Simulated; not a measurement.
# InReF6: the cost of one run

Computed with an electronic-structure code (DFT PBE, scalar-relativistic, plane waves, PAW, unless a step's input says otherwise).

### Step 1. The structure to begin with

Symmetry: Fm-3m, No. 225, cubic system. Conventional cell: a = 8.198 Å, b = 8.198 Å, c = 8.198 Å, α = 90.00°, β = 90.00°, γ = 90.00°. In (site symmetry m-3m) has 6 F at 1.99 Å in its first shell of neighbours. Around Re (site symmetry m-3m) lie 6 F at 2.11 Å. F (site symmetry 4mm) is surrounded by 1 In at 1.99 Å and 1 Re at 2.11 Å.

Structure file:

```
In Re F
1.0
     0.00000    4.09906    4.09906
     4.09906    0.00000    4.09906
     4.09906    4.09906    0.00000
In Re F
1 1 6
Cartesian
  0.0000 0.0000 0.0000
  4.0991 4.0991 4.0991
  4.0991 4.0991 1.9936
  4.0991 4.0991 6.2045
  1.9936 4.0991 4.0991
  6.2045 4.0991 4.0991
  4.0991 1.9936 4.0991
  4.0991 6.2045 4.0991
```

(A quick probe on a coarse mesh, which set the mesh and smearing, is not shown.)

### Step 3. A loose first relaxation

input.yaml reads:

```yaml
crystal:
  lattice:
    - [0.0, 4.0990559861, 4.0990559861]
    - [4.0990559861, 0.0, 4.0990559861]
    - [4.0990559861, 4.0990559861, 0.0]
  atoms:
    - { symbol: In, position: [0.0, 0.0, 0.0] }
    - { symbol: Re, position: [0.5, 0.5, 0.5], spin: 1.27 }
    - { symbol: F, position: [0.24318, 0.24318, 0.75682] }
    - { symbol: F, position: [0.75682, 0.75682, 0.24318] }
    - { symbol: F, position: [0.75682, 0.24318, 0.24318] }
    - { symbol: F, position: [0.24318, 0.75682, 0.75682] }
    - { symbol: F, position: [0.24318, 0.75682, 0.24318] }
    - { symbol: F, position: [0.75682, 0.24318, 0.75682] }
basis:
  ecutwfc: 420
kpoints:
  mp_grid: { grid: [4, 4, 4] }
hamiltonian:
  xc: pbe
scf:
  occupations: { method: gaussian, width: 0.1 }
  lower_state_search: "off"
output:
  forces: true
  stress: true
  eigenvalues: true
  populations: true
magnetization:
  spin_polarized: true
relax:
  adjacent_minimum: "off"
  f_tol: 0.04
  max_steps: 70
  cell: { stress_tol: 0.4 }
```

Command:

```console
$ dft run input.yaml --threads 1 --pin off --max-ram 2560MiB --backend cpu --events-out ev --progress --plain --runs-dir out
```

Q: Estimate wall time and peak memory on 1 thread of Intel Xeon Platinum 8488C (Sapphire Rapids), shared host.

About 49 s, with a peak of 0.58 GiB.
